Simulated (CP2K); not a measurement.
# AM1 run of C2H3FSn (SMILES C#[C][SnH2][F])

What is the vertical electron affinity of C2H3FSn at AM1? 

The calculation is run with CP2K 2026.2.

3 further runs of the same task are left out: 3 set aside as unsound or not needed.

## Step 1: The system as given

C2H3FSn: 7 atoms, total charge 0, spin state singlet. SMILES: `C#[C][SnH2][F]`. Geometry: relaxed at PBE0-D4/def2-TZVP.

Bond lengths: C1–C2 1.206 Å, C2–Sn3 2.069 Å, Sn3–F4 1.920 Å, C1–H5 1.067 Å, Sn3–H6 1.696 Å, Sn3–H7 1.696 Å. Angles: C1–C2–Sn3 178.5°, C2–Sn3–F4 105.1°, C2–C1–H5 179.4°, C2–Sn3–H6 111.6°, C2–Sn3–H7 111.6°, F4–Sn3–H6 105.3°, F4–Sn3–H7 105.3°, H6–Sn3–H7 116.8°.

## Step 2: Energy and gradient at AM1

Contents of gas.inp:

```
&GLOBAL
 PROJECT_NAME gas
 RUN_TYPE ENERGY_FORCE
 PRINT_LEVEL MEDIUM
&END GLOBAL
&FORCE_EVAL
 METHOD Quickstep
 &DFT
  &QS
   METHOD AM1
   EPS_DEFAULT 1.0E-10
   &SE
    &COULOMB
     CUTOFF [angstrom] 50
     RC_RANGE [angstrom] 0
    &END COULOMB
    &EXCHANGE
     CUTOFF [angstrom] 50
     RC_RANGE [angstrom] 0
    &END EXCHANGE
   &END SE
  &END QS
  &POISSON
   PERIODIC NONE
   POISSON_SOLVER ANALYTIC
  &END POISSON
  &SCF
   SCF_GUESS ATOMIC
   EPS_SCF 1.0E-07
   MAX_SCF 50
   &OT
    MINIMIZER DIIS
    PRECONDITIONER FULL_ALL
   &END OT
   &OUTER_SCF
    EPS_SCF 1.0E-07
    MAX_SCF 8
   &END OUTER_SCF
  &END SCF
  &PRINT
   &MOMENTS
    PERIODIC F
    REFERENCE COM
    MAX_MOMENT 1
   &END MOMENTS
   &MO_CUBES
    NLUMO 1
    NHOMO -1
    WRITE_CUBE F
   &END MO_CUBES
   &HIRSHFELD OFF
   &END HIRSHFELD
  &END PRINT
 &END DFT
 &SUBSYS
  &CELL
   ABC 18.7 21 18.7
   PERIODIC NONE
  &END CELL
  &COORD
   C      0.540900    -2.061700     0.309600
   C      0.260900    -0.899800     0.149300
   Sn    -0.181000     1.107500    -0.090800
   F     -1.624000     1.153600    -1.356400
   H      0.780800    -3.092100     0.444400
   H     -0.810500     1.782100     1.331900
   H      1.094200     1.942400    -0.833800
  &END COORD
  &TOPOLOGY
   &CENTER_COORDINATES
   &END CENTER_COORDINATES
  &END TOPOLOGY
 &END SUBSYS
 &PRINT
  &FORCES ON
  &END FORCES
 &END PRINT
&END FORCE_EVAL
```

On the command line:

```bash
OMP_NUM_THREADS=1 cp2k.psmp -i gas.inp -o gas.out
```

Standard output:

```text
CP2K| version string:                                       CP2K version 2026.2
[...]
 GLOBAL| Method name                                                        CP2K
[...]
 GLOBAL| Run type                                                   ENERGY_FORCE
[...]
                             - Atoms:                                          7
[...]
                             - Spherical basis functions:                     19
[...]
 Number of electrons:                                                         22
[...]
     1 OT DIIS     0.15E+00    0.0     0.58991792       -26.4588011007 -2.65E+01
[...]
    14 OT DIIS     0.15E+00    0.0     0.00000006       -31.6988431703 -4.89E-12
  *** SCF run converged in    14 steps ***
  Core-core repulsion energy [eV]:                            999.10211693321617
  Core Hamiltonian energy [eV]:                             -1410.97834886696842
  Two-electron integral energy [eV]:                         -901.38631476514331
  Electronic energy [eV]:                                   -1861.67150624954024
  Total energy [eV]:                                         -862.56938931632385
  Atomic reference energy [eV]:                               864.34929345509966
  Heat of formation [kcal/mol]:                                41.04556778046848
[...]
 SE_DIPOLE| Moment [Debye]         -2.05132294      -0.39173166      -1.83290650
 SE_DIPOLE| Derivative [a.u.]       0.00000000       0.00000000       0.00000000
 *** WARNING in qs_scf_post_se.F:140 :: Printing of MO cube files not ***
 *** implemented for Semi-Empirical method.                           ***
 ENERGY| Total FORCE_EVAL ( QS ) energy [hartree]            -31.698843170319030
 FORCES| Atomic forces [hartree/bohr]
 FORCES|   Atom     x               y               z               |f|
 FORCES|      1 -2.83857258E-03  7.77556877E-03 -1.91860501E-03   8.49694117E-03
 FORCES|      2  1.05490675E-03  1.13781478E-02  1.76903238E-03   1.15630684E-02
 FORCES|      3  1.55516808E-02 -3.00183286E-03  1.34701730E-02   2.07920980E-02
 FORCES|      4 -9.14452326E-03  3.09047949E-04 -8.02091666E-03   1.21676999E-02
 FORCES|      5 -8.08045954E-04  3.26511472E-03 -4.71019636E-04   3.39643518E-03
 FORCES|      6  9.60393580E-03 -8.89611443E-03 -1.55044604E-02   2.02919868E-02
 FORCES|      7 -1.34193816E-02 -1.08299319E-02  1.06757963E-02   2.02815151E-02
 FORCES| Sum    -4.44089210E-16 -1.11022302E-16 -3.19189120E-16
 FORCES| Total atomic force                                       5.58052750E-16
[...]
```

Run time: 1.8 s. Hardware: 1 thread of AMD EPYC 7R43 (Zen 3), shared host; peak memory 0.18 GiB.

## Step 3: The doublet anion, same level

Contents of job.inp:

```
&GLOBAL
  PROJECT job
  RUN_TYPE ENERGY_FORCE
  PRINT_LEVEL MEDIUM
&END

&FORCE_EVAL
  METHOD Quickstep
  &DFT
    CHARGE -1
    MULTIPLICITY 2
    UNRESTRICTED_KOHN_SHAM T
    &QS
      METHOD AM1
      EPS_DEFAULT 1.0E-10
      &SE
        &COULOMB
          CUTOFF [angstrom] 50
          RC_RANGE [angstrom] 0
        &END
        &EXCHANGE
          CUTOFF [angstrom] 50
          RC_RANGE [angstrom] 0
        &END
      &END
    &END
    &POISSON
      PERIODIC NONE
      POISSON_SOLVER ANALYTIC
    &END
    &SCF
      SCF_GUESS ATOMIC
      EPS_SCF 1.0E-07
      MAX_SCF 40
      &OT ON
        MINIMIZER DIIS
        PRECONDITIONER FULL_SINGLE_INVERSE
      &END
      &OUTER_SCF
        EPS_SCF 1.0E-07
        MAX_SCF 10
      &END
    &END
    &PRINT
      &MOMENTS
        PERIODIC F
        REFERENCE COM
        MAX_MOMENT 1
      &END
      &MO_CUBES
        NLUMO 1
        NHOMO -1
        WRITE_CUBE F
      &END
      &HIRSHFELD OFF
      &END
    &END
  &END
  &SUBSYS
    &CELL
      ABC [angstrom] 18.7 21 18.7
      PERIODIC NONE
    &END
    &COORD
      C      0.540900    -2.061700     0.309600
      C      0.260900    -0.899800     0.149300
      Sn    -0.181000     1.107500    -0.090800
      F     -1.624000     1.153600    -1.356400
      H      0.780800    -3.092100     0.444400
      H     -0.810500     1.782100     1.331900
      H      1.094200     1.942400    -0.833800
    &END
    &TOPOLOGY
      &CENTER_COORDINATES
      &END
    &END
  &END
  &PRINT
    &FORCES ON
    &END
  &END
&END
```

On the command line:

```bash
OMP_NUM_THREADS=1 cp2k.psmp -i job.inp -o job.out
```

Standard output:

```text
CP2K| version string:                                       CP2K version 2026.2
[...]
 GLOBAL| Method name                                                        CP2K
[...]
 GLOBAL| Run type                                                   ENERGY_FORCE
[...]
                             - Atoms:                                          7
[...]
                             - Spherical basis functions:                     19
[...]
 Number of electrons:                                                         12
[...]
     1 OT DIIS     0.80E-01    0.0     0.21330239       -26.8546371647 -2.69E+01
[...]
    16 OT DIIS     0.80E-01    0.0     0.00000010       -31.7447283698 -6.51E-12
  *** SCF run converged in    16 steps ***
  Core-core repulsion energy [eV]:                            999.10211693321617
  Core Hamiltonian energy [eV]:                             -1439.35688065829754
  Two-electron integral energy [eV]:                         -847.12645073503961
  Electronic energy [eV]:                                   -1862.92010602581718
  Total energy [eV]:                                         -863.81798909260112
  Atomic reference energy [eV]:                               864.34929345509966
  Heat of formation [kcal/mol]:                                12.25217063543282
[...]
 SE_DIPOLE| Moment [Debye]         -0.59600267       0.02028536      -0.52240359
 SE_DIPOLE| Derivative [a.u.]       0.00000000       0.00000000       0.00000000
 *** WARNING in qs_scf_post_se.F:140 :: Printing of MO cube files not ***
 *** implemented for Semi-Empirical method.                           ***
 ENERGY| Total FORCE_EVAL ( QS ) energy [hartree]            -31.744728369796352
 FORCES| Atomic forces [hartree/bohr]
 FORCES|   Atom     x               y               z               |f|
 FORCES|      1  1.84234787E-03 -9.52973675E-03  9.17839838E-04   9.74949015E-03
 FORCES|      2  2.16505867E-03 -1.40668681E-02  8.62333319E-04   1.42586071E-02
 FORCES|      3  2.57892823E-02  1.63140497E-02  2.39025520E-02   3.87629628E-02
 FORCES|      4 -2.68028749E-02  6.15828761E-04 -2.35273259E-02   3.56694325E-02
 FORCES|      5 -1.23724820E-03  6.69409438E-03 -5.94765737E-04   6.83340537E-03
 FORCES|      6 -1.09630526E-03 -3.44757004E-05 -5.33641771E-04   1.21977347E-03
 FORCES|      7 -6.60260427E-04  7.10769438E-06 -1.02699175E-03   1.22094488E-03
 FORCES| Sum    -5.13478149E-16  2.22044605E-16  1.38777878E-16
 FORCES| Total atomic force                                       5.76387817E-16
[...]
```

Run time: 2.8 s. Hardware: 1 thread of AMD EPYC 7R43 (Zen 3), shared host; peak memory 0.18 GiB.

## Step 4: What came out

At AM1:

| quantity | value |
| --- | --- |
| singlet C2H3FSn: total energy | -31.69884 Eh |
| singlet C2H3FSn: dipole moment | 2.78 D |
| singlet C2H3FSn: heat of formation at this unrelaxed shape | 41.0 kcal/mol |
| singlet C2H3FSn: largest force on an atom | 1.069 eV/Å |
| doublet anion: total energy | -31.74473 Eh |
| doublet anion: heat of formation at this unrelaxed shape | 12.3 kcal/mol |
| doublet anion: largest force on an atom | 1.993 eV/Å |
| vertical electron affinity (to the doublet anion) | 1.249 eV |

In words: At fixed nuclei the extra electron is bound by 1.25 eV (29 kcal/mol). The largest force (singlet C2H3FSn) is 1.07 eV/Å: the shape isn't a stationary point for this species at this level. A minimal valence basis can't be trusted even for the sign of an electron affinity.
